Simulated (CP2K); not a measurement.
# PM6 run of GaBr2 (SMILES [Br][Ga][Br])

Aim: the vertical ionisation energy of GaBr2 at PM6, from 2 runs. 

Program for the calculation: CP2K 2026.2.

2 further runs of the same task are left out: 2 set aside as unsound or not needed.

## Step 1: The molecule

GaBr2: 3 atoms, total charge 0, spin state doublet. SMILES: `[Br][Ga][Br]`. Geometry: a GFN2-xTB relaxation, a rough one for these elements and not checked as a minimum.

Bond lengths: Br1–Ga2 2.416 Å, Ga2–Br3 2.417 Å. Angles: Br1–Ga2–Br3 117.1°.

## Step 2: A single-point energy at PM6

gas.inp reads:

```
&GLOBAL
 PROJECT_NAME gas
 RUN_TYPE ENERGY
 PRINT_LEVEL MEDIUM
&END GLOBAL

&FORCE_EVAL
 METHOD QUICKSTEP
 &DFT
  CHARGE 0
  MULTIPLICITY 2
  UNRESTRICTED_KOHN_SHAM T
  &QS
   METHOD PM6
   EPS_DEFAULT 1.0E-10
   &SE
    &COULOMB
     CUTOFF [angstrom] 50
     RC_RANGE [angstrom] 0
    &END COULOMB
    &EXCHANGE
     CUTOFF [angstrom] 50
     RC_RANGE [angstrom] 0
    &END EXCHANGE
   &END SE
  &END QS
  &POISSON
   PERIODIC NONE
   POISSON_SOLVER ANALYTIC
  &END POISSON
  &SCF
   SCF_GUESS ATOMIC
   EPS_SCF 1.0E-06
   MAX_SCF 100
   ADDED_MOS 8
   &DIAGONALIZATION
    ALGORITHM STANDARD
   &END DIAGONALIZATION
   &MIXING
    METHOD DIRECT_P_MIXING
    ALPHA 0.4
   &END MIXING
  &END SCF
  &PRINT
   &MOMENTS
    PERIODIC F
    REFERENCE COM
    MAX_MOMENT 1
   &END MOMENTS
   &MO ON
    ENERGIES T
    OCCUPATION_NUMBERS T
    NDIGITS 6
    &EACH
     QS_SCF 0
    &END EACH
    ADD_LAST NUMERIC
   &END MO
   &HIRSHFELD OFF
   &END HIRSHFELD
  &END PRINT
 &END DFT
 ! atoms, cell and kinds
 &SUBSYS
  ! box in angstrom
  &CELL
   ABC [angstrom] 18.3 19 17.6
   PERIODIC NONE
  &END CELL
  &COORD
   Br     1.445000     1.225590     0.915360
   Ga    -0.568840     0.567100    -0.246250
   Br    -0.876170    -1.792690    -0.669110
  &END COORD
  &TOPOLOGY
   &CENTER_COORDINATES
   &END CENTER_COORDINATES
  &END TOPOLOGY
 &END SUBSYS
&END FORCE_EVAL
```

On the command line:

```sh
$ OMP_NUM_THREADS=1 cp2k.psmp gas.inp > gas.out
```

The log of the run, cut to the lines that bear on the results:

```text
CP2K| version string:                                       CP2K version 2026.2
[...]
 GLOBAL| Method name                                                        CP2K
[...]
 GLOBAL| Run type                                                         ENERGY
[...]
                             - Atoms:                                          3
[...]
                             - Spherical basis functions:                     22
[...]
 Number of electrons:                                                          9
[...]
     1 P_Mix/Diag. 0.40E+00    0.0     0.61027608       -17.5270691905 -1.75E+01
[...]
    17 DIIS/Diag.  0.15E-06    0.0     0.00000041       -19.0027631325 -2.99E-12
  *** SCF run converged in    17 steps ***
  Core-core repulsion energy [eV]:                            368.34315048993227
  Core Hamiltonian energy [eV]:                              -790.67955668382308
  Two-electron integral energy [eV]:                         -189.51015148123798
  Electronic energy [eV]:                                    -885.43463242444204
  Total energy [eV]:                                         -517.09148193450983
  Atomic reference energy [eV]:                               516.26355630353964
  Heat of formation [kcal/mol]:                               -19.09242012693070
[...]
 SE_DIPOLE| Moment [Debye]          1.04514467      -1.04635305       0.45196604
 SE_DIPOLE| Derivative [a.u.]       0.00000000       0.00000000       0.00000000
 ENERGY| Total FORCE_EVAL ( QS ) energy [hartree]            -19.002763132530728
[...]
```

Run time: 0.42 s. Hardware: 1 thread of Arm Neoverse N1, shared host; peak memory 0.14 GiB.

## Step 3: The singlet cation at the same level

mol.inp reads:

```
&GLOBAL
   PROJECT_NAME mol
   RUN_TYPE ENERGY
   PRINT_LEVEL MEDIUM
&END GLOBAL

&FORCE_EVAL
   METHOD Quickstep
   &DFT
      CHARGE 1
      # Quickstep
      &QS
         METHOD PM6
         EPS_DEFAULT 1.0E-10
         &SE
            &COULOMB
               CUTOFF [angstrom] 50
               RC_RANGE [angstrom] 0
            &END COULOMB
            &EXCHANGE
               CUTOFF [angstrom] 50
               RC_RANGE [angstrom] 0
            &END EXCHANGE
         &END SE
      &END QS
      # no periodic images
      &POISSON
         PERIODIC NONE
         POISSON_SOLVER ANALYTIC
      &END POISSON
      &SCF
         SCF_GUESS ATOMIC
         EPS_SCF 1.0E-06
         MAX_SCF 50
         &OT
            MINIMIZER CG
            PRECONDITIONER FULL_ALL
         &END OT
         &OUTER_SCF
            EPS_SCF 1.0E-06
            MAX_SCF 8
         &END OUTER_SCF
      &END SCF
      # extra output
      &PRINT
         &MOMENTS
            PERIODIC F
            REFERENCE COM
            MAX_MOMENT 1
         &END MOMENTS
         &MO_CUBES
            NLUMO 3
            NHOMO -1
            WRITE_CUBE F
         &END MO_CUBES
         &HIRSHFELD OFF
         &END HIRSHFELD
      &END PRINT
   &END DFT
   # structure
   &SUBSYS
      &CELL
         ABC 18.3 19 17.6
         PERIODIC NONE
      &END CELL
      &COORD
         Br     1.445000     1.225590     0.915360
         Ga    -0.568840     0.567100    -0.246250
         Br    -0.876170    -1.792690    -0.669110
      &END COORD
      &TOPOLOGY
         &CENTER_COORDINATES
         &END CENTER_COORDINATES
      &END TOPOLOGY
   &END SUBSYS
&END FORCE_EVAL
```

On the command line:

```sh
$ OMP_NUM_THREADS=1 cp2k.psmp -i mol.inp -o mol.out
```

The log of the run, cut to the lines that bear on the results:

```text
CP2K| version string:                                       CP2K version 2026.2
[...]
 GLOBAL| Method name                                                        CP2K
[...]
 GLOBAL| Run type                                                         ENERGY
[...]
                             - Atoms:                                          3
[...]
                             - Spherical basis functions:                     22
[...]
 Number of electrons:                                                         16
[...]
     1 OT CG       0.15E+00    0.0     0.26263515       -16.9237657482 -1.69E+01
[...]
    37 OT CG       0.18E+00    0.0     0.00000090       -18.6362899879 -2.93E-11
  *** SCF run converged in    37 steps ***
  Core-core repulsion energy [eV]:                            368.34315048993227
  Core Hamiltonian energy [eV]:                              -747.77479326517675
  Two-electron integral energy [eV]:                         -255.37519549409893
  Electronic energy [eV]:                                    -875.46239101222625
  Total energy [eV]:                                         -507.11924052229386
  Atomic reference energy [eV]:                               516.26355630353964
  Heat of formation [kcal/mol]:                               210.87294817083119
[...]
 SE_DIPOLE| Moment [Debye]          1.59623443      -1.59430420       0.69069473
 SE_DIPOLE| Derivative [a.u.]       0.00000000       0.00000000       0.00000000
 *** WARNING in qs_scf_post_se.F:140 :: Printing of MO cube files not ***
 *** implemented for Semi-Empirical method.                           ***
 ENERGY| Total FORCE_EVAL ( QS ) energy [hartree]            -18.636289987879792
[...]
```

Run time: 0.86 s. Hardware: 1 thread of Arm Neoverse N1, shared host; peak memory 0.14 GiB.

## Step 4: Outcome

Level: PM6.

```
                                          quantity           value
                       doublet GaBr2: total energy    -19.00276 Eh
                      doublet GaBr2: dipole moment          1.55 D
 doublet GaBr2: HOMO energy (highest over α and β)       -10.17 eV
  doublet GaBr2: LUMO energy (lowest over α and β)        -3.55 eV
                  doublet GaBr2: heat of formation  -19.1 kcal/mol
                      singlet cation: total energy    -18.63629 Eh
                 singlet cation: heat of formation  210.9 kcal/mol
vertical ionisation energy (to the singlet cation)        9.972 eV
```

Removing an electron at fixed nuclei costs 9.97 eV (962 kJ/mol). Only the singlet of the ionised species was computed; a triplet could lie lower.
